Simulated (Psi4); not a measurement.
**r2SCAN50/cc-pVTZ (density fitting) run of CHBFO+ (SMILES [O+]#CBF)**

Aim: the vertical ionisation energy of CHBFO+ at r2SCAN50/cc-pVTZ (density fitting), from 2 runs. 

Program for the calculation: Psi4 1.11.

1 further run of the same task is left out (set aside as unsound or not needed).

### 1 Starting point

CHBFO+ has 5 atoms, charge +1, and is taken as a singlet. SMILES: `[O+]#CBF`. The shape is that of a GFN2-xTB optimisation.

Bond lengths: O1–C2 1.103 Å, C2–B3 1.597 Å, B3–F4 1.267 Å, B3–H5 1.177 Å. Angles: O1–C2–B3 170.6°, C2–B3–F4 119.5°, C2–B3–H5 115.9°, F4–B3–H5 124.6°.

### 2 Energy and one-electron properties at r2SCAN50/cc-pVTZ (density fitting)

job.json reads:

```json
{
  "schema_name": "qcschema_input",
  "schema_version": 1,
  "molecule": {
    "schema_name": "qcschema_molecule",
    "schema_version": 2,
    "symbols": ["O", "C", "B", "F", "H"],
    "geometry": [0.93346801, -2.3018376, 3.00160318, 0.27731731, -1.17193255, 1.37821506, -0.2511635, 0.71924866, -0.91317236, -2.2949023, 0.53137209, -2.14765484, 1.33526158, 2.2231305, -1.31897214],
    "molecular_charge": 1,
    "molecular_multiplicity": 1
  },
  "driver": "energy",
  "model": {
    "method": "r2scan50",
    "basis": "cc-pVTZ"
  },
  "keywords": {
    "scf_type": "disk_df",
    "scf_properties": ["ESP_AT_NUCLEI", "NO_OCCUPATIONS", "MAYER_INDICES", "DIPOLE"]
  }
}
```

Started as:

```bash
$ psi4 --qcschema job.json -n 1 --memory 1600MB
```

stdout:

```text
[...]
  Running in c1 symmetry.
[...]
  Nuclear repulsion =   88.964123079864905
[...]
  Multiplicity = 1
[...]
  Nalpha       = 14
  Nbeta        = 14
[...]
    Number of basis functions: 134
[...]
   @DF-RKS iter   1:  -238.17894667954690   -4.29984e-01   2.77756e-03 ADIIS/DIIS
[...]
   @DF-RKS iter   7:  -238.22575047658532   -2.53258e-07   7.01708e-07 DIIS
[...]
    Orbital Energies [Eh]
    ---------------------
    Doubly Occupied:
       1A    -25.689848     2A    -20.203709     3A    -11.107120
       4A     -7.500088     5A     -1.694359     6A     -1.664027
       7A     -1.053193     8A     -0.955519     9A     -0.910793
      10A     -0.885402    11A     -0.879584    12A     -0.844827
      13A     -0.833992    14A     -0.717827
[...]
  @DF-RKS Final Energy:  -238.22575047658532
   => Energetics <=
    Nuclear Repulsion Energy =             88.9641230798649048
    One-Electron Energy =                -494.8039433941544871
    Two-Electron Energy =                 182.3026543377734185
    DFT Exchange-Correlation Energy =     -14.6885845000691635
    Empirical Dispersion Energy =           0.0000000000000000
    VV10 Nonlocal Energy =                  0.0000000000000000
    Total Energy =                       -238.2257504765853184
[...]
 Multipole Moments:
 ------------------------------------------------------------------------------------
     Multipole            Electronic (a.u.)      Nuclear  (a.u.)        Total (a.u.)
 ------------------------------------------------------------------------------------
 L = 1.  Multiply by 2.5417464519 to convert [e a0] to [Debye]
 Dipole X            :         -0.9721829            1.7080377            0.7358548
 Dipole Y            :         -0.0929027            0.2065680            0.1136654
 Dipole Z            :         -0.6013678            0.9921121            0.3907443
 Magnitude           :                                                    0.8408824
[...]
```

The result, in JSON:

```text
{
 "driver": "energy",
 "model": {
  "method": "r2scan50",
  "basis": "cc-pVTZ"
 },
 "success": true,
 "return_result": -238.22575047658532,
 "properties": {
  "calcinfo_nbasis": 134,
  "calcinfo_nmo": 134,
  "calcinfo_nalpha": 14,
  "calcinfo_nbeta": 14,
  "calcinfo_natom": 5,
  "nuclear_repulsion_energy": 88.96412307986492,
  "return_energy": -238.22575047658532,
  "scf_one_electron_energy": -494.8039433941545,
  "scf_two_electron_energy": 182.30265433777342,
  "scf_xc_energy": -14.688584500069163,
  "scf_dipole_moment": [0.735854839982745, 0.11366536369770719, 0.39074430943762484],
  "scf_total_energy": -238.22575047658532,
  "scf_iterations": 7
 }
}
```

Wall time 7.5 s (1 thread of Intel Xeon 6975P-C (Granite Rapids), shared host); peak memory 1.1 GiB.

### 3 Doublet [CHBFO]2+ at the same level

calc.dat reads:

```
memory 1.6 GB

molecule system {
  2 2
  O      0.493970    -1.218080     1.588380
  C      0.146750    -0.620160     0.729320
  B     -0.132910     0.380610    -0.483230
  F     -1.214410     0.281190    -1.136490
  H      0.706590     1.176430    -0.697970
}

set basis cc-pVTZ
set reference uks
set scf_type disk_df

e, wfn = energy('r2scan50', return_wfn=True)
oeprop(wfn, 'ESP_AT_NUCLEI', 'NO_OCCUPATIONS', 'MAYER_INDICES', 'DIPOLE', title='R2SCAN50')
print_variables()
```

Started as:

```bash
$ psi4 calc.dat calc.out -n 1
```

calc.out:

```text
[...]
  Running in c1 symmetry.
[...]
  Nuclear repulsion =   88.964122946077723
[...]
  Multiplicity = 2
[...]
  Nalpha       = 14
  Nbeta        = 13
[...]
    Number of basis functions: 134
[...]
   @DF-UKS iter   1:  -237.36212019015528    3.86843e-01   3.00935e-03 DIIS/ADIIS
[...]
   @DF-UKS iter  12:  -237.45085932897231   -1.97429e-07   8.39474e-07 DIIS
[...]
   @S^2 Observed:                7.663980812E-01
[...]
    Orbital Energies [Eh]
    ---------------------
    Alpha Occupied:
       1A    -26.093811     2A    -20.457423     3A    -11.379179
       4A     -7.878435     5A     -2.073808     6A     -1.901733
       7A     -1.362643     8A     -1.284521     9A     -1.251858
      10A     -1.195321    11A     -1.191406    12A     -1.129779
      13A     -1.108550    14A     -1.106175
    Alpha Virtual:
      15A     -0.634037    16A     -0.558406    17A     -0.445082
      18A     -0.373514    19A     -0.319216    20A     -0.287139
      21A     -0.264998    22A     -0.199918    23A     -0.187035
      24A     -0.091412    25A     -0.089091    26A     -0.061629
[...]
  @DF-UKS Final Energy:  -237.45085932897231
   => Energetics <=
    Nuclear Repulsion Energy =             88.9641229460777225
    One-Electron Energy =                -485.8985954592692451
    Two-Electron Energy =                 173.9347935436422290
    DFT Exchange-Correlation Energy =     -14.4511803594230326
    Empirical Dispersion Energy =           0.0000000000000000
    VV10 Nonlocal Energy =                  0.0000000000000000
    Total Energy =                       -237.4508593289723137
[...]
 Multipole Moments:
 ------------------------------------------------------------------------------------
     Multipole            Electronic (a.u.)      Nuclear  (a.u.)        Total (a.u.)
 ------------------------------------------------------------------------------------
 L = 1.  Multiply by 2.5417464519 to convert [e a0] to [Debye]
 Dipole X            :         -0.6063582            1.7080377            1.1016795
 Dipole Y            :          1.0837636            0.2065680            1.2903317
 Dipole Z            :         -1.5408886            0.9921121           -0.5487765
 Magnitude           :                                                    1.7832019
[...]
```

Run time: 16 s. Hardware: 1 thread of Intel Xeon 6975P-C (Granite Rapids), shared host; peak memory 1.1 GiB.

### 4 Results

Level: r2SCAN50/cc-pVTZ (density fitting).

```
                                             quantity          value
                         singlet CHBFO+: total energy  -238.22575 Eh
                          singlet CHBFO+: HOMO energy      -19.53 eV
                          singlet CHBFO+: LUMO energy       -9.58 eV
                        singlet CHBFO+: HOMO–LUMO gap        9.96 eV
                      doublet [CHBFO]2+: total energy  -237.45086 Eh
doublet [CHBFO]2+: HOMO energy (highest over α and β)      -29.77 eV
 doublet [CHBFO]2+: LUMO energy (lowest over α and β)      -22.53 eV
                              doublet [CHBFO]2+: ⟨S²⟩          0.766
 vertical ionisation energy (to the doublet dication)      21.086 eV
```

What this shows: The vertical ionisation energy comes to 21.09 eV (2034 kJ/mol). The negative HOMO energy of the first species, 19.53 eV, lies 1.55 eV below that difference.
